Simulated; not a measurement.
# CsP4Pb: from a guess to a relaxed structure, part 2 of 2

Where does this trial cell of CsP4Pb go when cell and atoms are let free?

DFT PBE, scalar-relativistic, plane waves, PAW. The steps go on from the part before.

### Step 4. Coarse relaxation, continued

The end of the coarse run is made exact in the group found at a tolerance of 0.06 Å and reduced to its primitive cell.

File input.yaml:

```yaml
crystal:
  lattice:
    - [5.8196283795, 0.0, 0.0]
    - [0.0, 5.8196283795, 0.0]
    - [0.0, 0.0, 6.8499301769]
  atoms:
    - { symbol: Cs, position: [0.5, 0.5, 0.5] }
    - { symbol: P, position: [0.5, 0.0, 0.1465684156] }
    - { symbol: P, position: [0.0, 0.5, 0.8534315844] }
    - { symbol: P, position: [0.5, 0.0, 0.8534315844] }
    - { symbol: P, position: [0.0, 0.5, 0.1465684156] }
    - { symbol: Pb, position: [0.0, 0.0, 0.0] }
basis:
  ecutwfc: 420
kpoints:
  mp_grid: { grid: [4, 4, 4] }
hamiltonian:
  xc: pbe
scf:
  occupations: { method: gaussian, width: 0.1 }
  lower_state_search: "off"
output:
  forces: true
  stress: true
  eigenvalues: true
relax:
  adjacent_minimum: "off"
  f_tol: 0.04
  max_steps: 70
  cell: { stress_tol: 0.4 }
```

Command:

```console
$ dft run input.yaml --threads 1 --pin off --max-ram 2048MiB --backend cpu --events-out ev --progress --plain --runs-dir out
```

What it wrote, cut to the lines that bear on the results:

```text
Warning: RAYON_NUM_THREADS=1 ignored (pool sized by the plan → 1); use --threads N
[...]
Pseudopotentials: kind: paw
Pseudopotential: Cs, paw, valence charge 9, recommended cutoff 420 eV (normal), Cs.paw
Pseudopotential: P, paw, valence charge 5, recommended cutoff 420 eV (normal), P.paw
Pseudopotential: Pb, paw, valence charge 14, recommended cutoff 420 eV (normal), Pb.paw
Functional definition: PBE
[...]
Crystal: 6 atoms, lattice volume = 231.994 Å³
Basis set: ecut = 420 eV, 4531 PW (Γ), exchange–correlation on 80×80×96 points (8 copies of the dense FFT grid, shifted against one another)
Bands: 28, of which v1, the nominal top of the filled ones, is band 22 counted from 1 (21 counted from 0)
Symmetry: 16 space group operations
Space group: P4/mmm (ITA 123), of the structure as read, at distance tolerance 6.1e-5 Å
k-points: 18 of 64
[...]
--- Stress (GPa, compression-positive) ---
        0.037273       0.000000      -0.000000
        0.000000       0.037273       0.000000
       -0.000000       0.000000       0.027143
  P = ⅓ Tr σ = 0.0339 GPa (0.339 kbar)
--- Band table (eV; the first three rows and the last of 18) ---
[... band rows left out ...]
[...]
--- Relaxed structure (1 steps of the walk, 1 accepted, 1 SCFs on fresh bases) ---
  F+E_penalty+E_count = -20599.20555436 eV   max|allowed force component| = 2.936e-2 eV/Å   (the final SCF, on the basis selected at the relaxed cell)
  cell:  # Å, volume = 231.9939 Å³
    - [5.8196283795, 0.0, 0.0]
    - [0.0, 5.8196283795, 0.0]
    - [0.0, 0.0, 6.8499301769]
  atoms:
    - { symbol: Cs, position: [0.49999999999999994, 0.49999999999999994, 0.5] }
    - { symbol: P, position: [0.49999999999999994, 0.0, 0.14656841560000003] }
    - { symbol: P, position: [0.0, 0.49999999999999994, 0.8534315844000001] }
    - { symbol: P, position: [0.49999999999999994, 0.0, 0.8534315844000001] }
    - { symbol: P, position: [0.0, 0.49999999999999994, 0.14656841560000003] }
    - { symbol: Pb, position: [0.0, 0.0, 0.0] }
```

Run time: 22 s. Hardware: 1 thread of Intel Xeon Platinum 8259CL at 2.50GHz (Skylake/Cascade Lake), shared host; peak memory 0.63 GiB.

The steps of the relaxation:

| step | E - E(step 1) (eV/cell) | largest force component (eV/Å) | pressure (GPa) | volume (Å³) |
| --- | --- | --- | --- | --- |
| 1 | 0.0000 | 0.0293 | 0.03 | 231.99 |
| 2 | 0.0000 | 0.0294 | 0.03 | 231.99 |

Step 1 is the start. Step 2 repeats the geometry before it on a plane-wave basis chosen anew for that cell, so its energy need not be comparable with the rows above.

|  | before | after | change |
| --- | --- | --- | --- |
| a (Å) | 5.820 | 5.820 | 0.0 % |
| b (Å) | 5.820 | 5.820 | 0.0 % |
| c (Å) | 6.850 | 6.850 | 0.0 % |
| volume (Å³/atom) | 38.67 | 38.67 | 0.0 % |
| shortest distance (Å) | 2.008 | 2.008 | 0.0 % |
| space group (0.01 Å) | P4/mmm | P4/mmm | same |

Forces and stress were held to the start's 16 operations: a distortion of lower symmetry was not tested.

### Step 5. Final relaxation

The end of the coarse run is made exact in the group found at a tolerance of 0.06 Å and reduced to its primitive cell.

input.yaml: that of step 4 with these lines changed.

```diff
@@ -15,3 +15,3 @@
 kpoints:
-  mp_grid: { grid: [4, 4, 4] }
+  mp_grid: { grid: [6, 6, 6] }
 hamiltonian:
@@ -20,3 +20,2 @@
   occupations: { method: gaussian, width: 0.1 }
-  lower_state_search: "off"
 output:
@@ -25,6 +24,10 @@
   eigenvalues: true
+  write_density: true
+  write_potential: true
+  elf: true
+  volumetric_format: npy
 relax:
   adjacent_minimum: "off"
-  f_tol: 0.04
-  max_steps: 70
-  cell: { stress_tol: 0.4 }
+  f_tol: 0.01
+  max_steps: 80
+  cell: { stress_tol: 0.05 }
```

Command:

```console
$ dft run input.yaml --threads 1 --pin off --max-ram 2048MiB --backend cpu --events-out ev --progress --plain --runs-dir out
```

What it wrote, cut to the lines that bear on the results:

```text
Warning: RAYON_NUM_THREADS=1 ignored (pool sized by the plan → 1); use --threads N
[...]
Pseudopotentials: kind: paw
Pseudopotential: Cs, paw, valence charge 9, recommended cutoff 420 eV (normal), Cs.paw
Pseudopotential: P, paw, valence charge 5, recommended cutoff 420 eV (normal), P.paw
Pseudopotential: Pb, paw, valence charge 14, recommended cutoff 420 eV (normal), Pb.paw
Functional definition: PBE
[...]
Crystal: 6 atoms, lattice volume = 231.994 Å³
Basis set: ecut = 420 eV, 4531 PW (Γ), exchange–correlation on 80×80×96 points (8 copies of the dense FFT grid, shifted against one another)
Bands: 28, of which v1, the nominal top of the filled ones, is band 22 counted from 1 (21 counted from 0)
Symmetry: 16 space group operations
Space group: P4/mmm (ITA 123), of the structure as read, at distance tolerance 6.1e-5 Å
k-points: 40 of 216
[...]
  P = ⅓ Tr σ = -0.0083 GPa (-0.083 kbar)
--- Band table (eV; the first three rows and the last of 40) ---
[... band rows left out ...]
[...]
--- Relaxed structure (2 steps of the walk, 2 accepted, 1 SCFs on fresh bases) ---
  F+E_penalty+E_count = -20599.23858746 eV   max|allowed force component| = 3.935e-3 eV/Å   (the final SCF, on the basis selected at the relaxed cell)
  cell:  # Å, volume = 231.3485 Å³
    - [5.809526595672993, -2.7361177331701006e-34, 5.70024527743771e-35]
    - [-2.7361177331701006e-34, 5.809526595672993, -1.140049055487542e-35]
    - [4.0256469584066794e-35, -1.341882319468893e-35, 6.854649965718964]
  atoms:
    - { symbol: Cs, position: [0.5, 0.5, 0.49999999999999994] }
    - { symbol: P, position: [0.5, -4.412492387936528e-35, 0.146575574868803] }
    - { symbol: P, position: [-2.809516637631462e-35, 0.5, 0.8534244251311969] }
    - { symbol: P, position: [0.5, -4.4124923879365285e-35, 0.8534244251311969] }
    - { symbol: P, position: [7.066882340054599e-36, 0.5, 0.146575574868803] }
    - { symbol: Pb, position: [1.5340305567435585e-35, 5.515615484920661e-35, 1.1715021751134314e-35] }
```

It took 72 s on 1 thread of Intel Xeon Platinum 8259CL at 2.50GHz (Skylake/Cascade Lake), shared host; peak memory 0.73 GiB.

Step by step:

| step | energy from step 1 (eV/cell) | largest force component (eV/Å) | pressure (GPa) | volume (Å³) |
| --- | --- | --- | --- | --- |
| 1 | 0.0000 | 0.0297 | -0.04 | 231.99 |
| 2 | -0.0003 | 0.0039 | -0.01 | 231.35 |
| 3 | -0.0003 | 0.0039 | -0.01 | 231.35 |

Step 1 is the start. Step 3 repeats the geometry before it on a plane-wave basis chosen anew for that cell, so its energy need not be comparable with the rows above.

|  | before | after | change |
| --- | --- | --- | --- |
| a (Å) | 5.820 | 5.810 | -0.2 % |
| b (Å) | 5.820 | 5.810 | -0.2 % |
| c (Å) | 6.850 | 6.855 | +0.1 % |
| volume (Å³/atom) | 38.67 | 38.56 | -0.3 % |
| shortest distance (Å) | 2.008 | 2.009 | +0.1 % |
| space group (0.01 Å) | P4/mmm | P4/mmm | same |

The run keeps the 16 symmetry operations of the start, so it could not have lowered the symmetry.

Density in a lattice plane of the grid's cell (edges 5.81 and 6.85 Å, at 0.000 of the third edge), which holds P and Pb.

Ten even steps from '0' (0.00 e/Å³) to '9' (10.29 e/Å³):
```
64200000000000000024
21100000000000000011
00000000000000000000
00000000000000000000
00000000000000000000
00000000000000000000
00000000000000000000
00000000000000000000
00000000000000000000
00000000000000000000
00000000000000000000
00000000000000000000
00000000000000000000
00000000000000000000
00000000000000000000
00000000000000000000
00000000000000000000
21100000000000000011
64200000000000000024
97310000000000000137
```
Columns run along the first of these edges and rows up along the second, over one cell in 20 and 20 even steps from the bottom left corner. Atoms in the plane (fractional): P at (0.50, 0.15), P at (0.50, 0.85), Pb at (0.00, 0.00).

ELF in the same plane.

Ten even steps from ' ' (0.00) to '@' (0.92):
```
  ..--==::::==**%%######%%**==::::==--..
----==--::--**##**::  ::**##**--::--==--
======--::==##%%**      **%%##==::--====
======::::++%%@@@@==..==@@@@%%++::::====
----::..::==%%@@@@@@@@@@@@@@%%==::..::--
::........--##%%@@@@@@@@@@%%##--........
          ::==**%%%%%%%%%%**==::        
            ..::--======--::..          
                                        
                                        
                                        
            ..::--======--::..          
          ::==**%%%%%%%%%%**==::        
::........--##%%@@@@@@@@@@%%##--........
----::..::==%%@@@@@@@@@@@@@@%%==::..::--
======::::++%%@@@@==..==@@@@%%++::::====
======--::==##%%**      **%%##==::--====
----==--::--**##**::  ::**##**--::--==--
  ..--==::::==**%%######%%**==::::==--..
    ::==--::--**%%@@@@@@%%**--::--==::  
```
Columns run along the first of these edges and rows up along the second, over one cell in 20 and 20 even steps from the bottom left corner. Atoms in the plane (fractional): P at (0.50, 0.15), P at (0.50, 0.85), Pb at (0.00, 0.00).

Both are smooth fields of the valence electrons: close to the nuclei they are not physical.

The highest ELF values outside the cores: 0.92 beside P, off the lines to its neighbours, 1.0 Å from P; 0.85 on the P–P line, 1.0 Å from P.

### Step 6. Second relaxation, mesh chosen anew

File input.yaml:

```yaml
crystal:
  lattice:
    - [5.8095265957, 0.0, 0.0]
    - [0.0, 5.8095265957, 0.0]
    - [0.0, 0.0, 6.8546499657]
  atoms:
    - { symbol: Cs, position: [0.5, 0.5, 0.5] }
    - { symbol: P, position: [0.5, 0.0, 0.1465755749] }
    - { symbol: P, position: [0.0, 0.5, 0.8534244251] }
    - { symbol: P, position: [0.5, 0.0, 0.8534244251] }
    - { symbol: P, position: [0.0, 0.5, 0.1465755749] }
    - { symbol: Pb, position: [0.0, 0.0, 0.0] }
basis:
  ecutwfc: 420
kpoints:
  mp_grid: { grid: [8, 8, 6] }
hamiltonian:
  xc: pbe
scf:
  occupations: { method: gaussian, width: 0.1 }
output:
  forces: true
  stress: true
  eigenvalues: true
  write_density: true
  write_potential: true
  elf: true
  volumetric_format: npy
relax:
  adjacent_minimum: "off"
  f_tol: 0.01
  max_steps: 80
  cell: { stress_tol: 0.05 }
```

Command:

```console
$ dft run input.yaml --threads 1 --pin off --max-ram 2048MiB --backend cpu --events-out ev --progress --plain --runs-dir out
```

What it wrote, cut to the lines that bear on the results:

```text
Warning: RAYON_NUM_THREADS=1 ignored (pool sized by the plan → 1); use --threads N
[...]
Pseudopotentials: kind: paw
Pseudopotential: Cs, paw, valence charge 9, recommended cutoff 420 eV (normal), Cs.paw
Pseudopotential: P, paw, valence charge 5, recommended cutoff 420 eV (normal), P.paw
Pseudopotential: Pb, paw, valence charge 14, recommended cutoff 420 eV (normal), Pb.paw
Functional definition: PBE
[...]
Crystal: 6 atoms, lattice volume = 231.349 Å³
Basis set: ecut = 420 eV, 4531 PW (Γ), exchange–correlation on 80×80×96 points (8 copies of the dense FFT grid, shifted against one another)
Bands: 28, of which v1, the nominal top of the filled ones, is band 22 counted from 1 (21 counted from 0)
Symmetry: 16 space group operations
Space group: P4/mmm (ITA 123), of the structure as read, at distance tolerance 6.1e-5 Å
k-points: 60 of 384
[...]
  atom   6  Pb    -0.00000000    -0.00000000     0.00000000
[...]
--- Stress (GPa, compression-positive) ---
       -0.036574       0.000000       0.000000
        0.000000      -0.036574       0.000000
        0.000000       0.000000      -0.001218
  P = ⅓ Tr σ = -0.0248 GPa (-0.248 kbar)
--- Band table (eV; the first three rows and the last of 60) ---
[... band rows left out ...]
[...]
--- Relaxed structure (1 steps of the walk, 1 accepted, 1 SCFs on fresh bases) ---
  F+E_penalty+E_count = -20599.24386388 eV   max|allowed force component| = 4.308e-3 eV/Å   (the final SCF, on the basis selected at the relaxed cell)
  cell:  # Å, volume = 231.3485 Å³
    - [5.8095265957, 0.0, 0.0]
    - [0.0, 5.8095265957, 0.0]
    - [0.0, 0.0, 6.8546499657]
  atoms:
    - { symbol: Cs, position: [0.5, 0.5, 0.5] }
    - { symbol: P, position: [0.5, 0.0, 0.1465755749] }
    - { symbol: P, position: [0.0, 0.5, 0.8534244251000002] }
    - { symbol: P, position: [0.5, 0.0, 0.8534244251000002] }
    - { symbol: P, position: [0.0, 0.5, 0.1465755749] }
    - { symbol: Pb, position: [0.0, 0.0, 0.0] }
```

Wall time 70 s (1 thread of Intel Xeon Platinum 8259CL at 2.50GHz (Skylake/Cascade Lake), shared host); peak memory 0.8 GiB.

Step by step:

```
step  energy from step 1 (eV/cell)  largest force component (eV/Å)  pressure (GPa)  volume (Å³)
   1                        0.0000                          0.0042           -0.02       231.35
   2                        0.0000                          0.0043           -0.02       231.35
```

Step 1 is the start. Step 2 repeats the geometry before it on a plane-wave basis chosen anew for that cell, so its energy need not be comparable with the rows above.

|  | before | after | change |
| --- | --- | --- | --- |
| a (Å) | 5.810 | 5.810 | 0.0 % |
| b (Å) | 5.810 | 5.810 | 0.0 % |
| c (Å) | 6.855 | 6.855 | 0.0 % |
| volume (Å³/atom) | 38.56 | 38.56 | 0.0 % |
| shortest distance (Å) | 2.009 | 2.009 | 0.0 % |
| space group (0.01 Å) | P4/mmm | P4/mmm | same |

The run keeps the 16 symmetry operations of the start, so it could not have lowered the symmetry.

Density in a lattice plane of the grid's cell (edges 5.81 and 6.85 Å, at 0.000 of the third edge), which holds P and Pb.

Values in e/Å³, 12 rows by 10 columns:
```
 3.65  1.45  0.25  0.26  0.68  0.54  0.68  0.26  0.25  1.45
 0.40  0.24  0.12  0.27  0.66  0.08  0.66  0.27  0.12  0.24
 0.06  0.05  0.05  0.15  0.51  0.68  0.51  0.15  0.05  0.05
 0.01  0.01  0.02  0.05  0.13  0.19  0.13  0.05  0.02  0.01
 0.00  0.00  0.01  0.01  0.02  0.03  0.02  0.01  0.01  0.00
 0.00  0.00  0.00  0.00  0.01  0.01  0.01  0.00  0.00  0.00
 0.00  0.00  0.01  0.01  0.02  0.03  0.02  0.01  0.01  0.00
 0.01  0.01  0.02  0.05  0.13  0.19  0.13  0.05  0.02  0.01
 0.06  0.05  0.05  0.15  0.51  0.68  0.51  0.15  0.05  0.05
 0.40  0.24  0.12  0.27  0.66  0.08  0.66  0.27  0.12  0.24
 3.65  1.45  0.25  0.26  0.68  0.54  0.68  0.26  0.25  1.45
10.29  3.52  0.37  0.22  0.60  1.01  0.60  0.22  0.37  3.52
```
Columns run along the first of these edges and rows up along the second, over one cell in 10 and 12 even steps from the bottom left corner. Atoms in the plane (fractional): P at (0.50, 0.15), P at (0.50, 0.85), Pb at (0.00, 0.00).

ELF in the same plane.

Ten even steps from ' ' (0.00) to '@' (0.92):
```
  ..--==::::==**%%######%%**==::::==--..
----==--::--**##**::  ::**##**--::--==--
======--::==##%%**      **%%##==::--====
======::::++%%@@@@==..==@@@@%%++::::====
----::..::==%%@@@@@@@@@@@@@@%%==::..::--
::........--##%%@@@@@@@@@@%%##--........
          ::==**%%%%%%%%%%**==::        
            ..::--======--::..          
                                        
                                        
                                        
            ..::--======--::..          
          ::==**%%%%%%%%%%**==::        
::........--##%%@@@@@@@@@@%%##--........
----::..::==%%@@@@@@@@@@@@@@%%==::..::--
======::::++%%@@@@==..==@@@@%%++::::====
======--::==##%%**      **%%##==::--====
----==--::--**##**::  ::**##**--::--==--
  ..--==::::==**%%######%%**==::::==--..
    ::==--::--**%%@@@@@@%%**--::--==::  
```
Columns run along the first of these edges and rows up along the second, over one cell in 20 and 20 even steps from the bottom left corner. Atoms in the plane (fractional): P at (0.50, 0.15), P at (0.50, 0.85), Pb at (0.00, 0.00).

Both are smooth fields of the valence electrons: close to the nuclei they are not physical.

The highest ELF values outside the cores: 0.92 beside P, off the lines to its neighbours, 1.0 Å from P; 0.85 on the P–P line, 1.0 Å from P.

### Step 7. Changed: dispersion d4

input.yaml: that of step 6 with these lines changed.

```diff
@@ -18,2 +18,3 @@
   xc: pbe
+  dispersion: d4
 scf:
@@ -22,12 +23,3 @@
   forces: true
+  eigenvalues: true
   stress: true
-  eigenvalues: true
-  write_density: true
-  write_potential: true
-  elf: true
-  volumetric_format: npy
-relax:
-  adjacent_minimum: "off"
-  f_tol: 0.01
-  max_steps: 80
-  cell: { stress_tol: 0.05 }
```

Command:

```console
$ dft run input.yaml --threads 1 --pin off --max-ram 2048MiB --backend cpu --events-out ev --progress --plain --runs-dir out
```

What it wrote, cut to the lines that bear on the results:

```text
Warning: RAYON_NUM_THREADS=1 ignored (pool sized by the plan → 1); use --threads N
[...]
Pseudopotentials: kind: paw
Pseudopotential: Cs, paw, valence charge 9, recommended cutoff 420 eV (normal), Cs.paw
Pseudopotential: P, paw, valence charge 5, recommended cutoff 420 eV (normal), P.paw
Pseudopotential: Pb, paw, valence charge 14, recommended cutoff 420 eV (normal), Pb.paw
Functional definition: PBE
[...]
Crystal: 6 atoms, lattice volume = 231.349 Å³
Basis set: ecut = 420 eV, 4531 PW (Γ), exchange–correlation on 80×80×96 points (8 copies of the dense FFT grid, shifted against one another)
Bands: 28, of which v1, the nominal top of the filled ones, is band 22 counted from 1 (21 counted from 0)
Symmetry: 16 space group operations
Space group: P4/mmm (ITA 123), of the structure as read, at distance tolerance 6.1e-5 Å
k-points: 60 of 384
[...]
SCF iter   1: F=—  HF=-20600.588723 eV  |F-HF|=—  |Δ(HF+E_count)|=         —  Δρ=3.78e-3  dr2=5.33e-2  ethr=1.77e-3  ⟨swp⟩=10.9  Hψ=10481  notcnv=0
[...]
WARN: dispersion: an atom stands within reach of a switch of its C6 between two reference coordination numbers of its element: through that C6 alone, e_disp changes by 0.025 eV or more while the distances to its neighbours run over a stretch of 0.05 Å that contains this geometry (sites [...]
SCF converged after 7 iterations
Free energy (F): -20600.573494 eV
[...]
E sigma→0 (E₀):  -20600.563068 eV
Entropy (-TS):   -0.020852 eV (-3.475 meV/atom)
Fermi energy:    3.746902 eV
[...]
--- Forces (eV/Å), atoms counted from 1 ---
  atom   1  Cs     0.00000000     0.00000000     0.00000000
  atom   2  P      0.00000000     0.00000000    -0.02106103
  atom   3  P      0.00000000     0.00000000     0.02106103
  atom   4  P      0.00000000     0.00000000     0.02106103
  atom   5  P      0.00000000     0.00000000    -0.02106103
  atom   6  Pb    -0.00000000     0.00000000     0.00000000
[...]
--- Stress (GPa, compression-positive) ---
       -0.986497       0.000000       0.000000
        0.000000      -0.986497       0.000000
        0.000000       0.000000      -0.760413
  P = ⅓ Tr σ = -0.9111 GPa (-9.111 kbar)
--- Band table (eV; the first three rows and the last of 60) ---
[... band rows left out ...]
[...]
```

Run time: 32 s. Hardware: 1 thread of Intel Xeon Platinum 8259CL at 2.50GHz (Skylake/Cascade Lake), shared host; peak memory 0.76 GiB.

```csv
run,ending,energy change,pressure (GPa),gap (eV),force (eV/Å),cycles,time
step 6,converged,0,0.0,0.00,0.00,-,70 s
variant,converged,-221.6 meV/atom (offset of the dispersion model),-0.9,0.00,0.02,7,32 s
```

Changing the dispersion term moves the energy by -221.6 meV/atom, and the pressure goes from 0.0 to -0.9 GPa. The dispersion term adds attraction between atoms and pulls the pressure down.

### Step 8. Summary of results

This closing draws on all 2 parts. Changes of volume or cell count from the first structure of part 1.

| quantity | value |
| --- | --- |
| symmetry at the end (tolerance 0.05 Å) | space group P4/mmm (No. 123) |
| conventional cell | a = 5.810 Å, b = 5.810 Å, c = 6.855 Å, α = 90.00°, β = 90.00°, γ = 90.00° |
| volume | 38.56 Å³/atom |
| energy over the elements, black P | +0.11 eV/atom |
| gap on the mesh | none (metal) |

**Reading.** The space group P4/mmm (No. 123) is kept, and the volume per atom grows by 3.1 % from the first guess. The formation energy is positive, so the separate elements lie lower. No finished test with a distortion of lower symmetry is shown, so the end may be a saddle point. Spin-orbit coupling is left out for Pb.
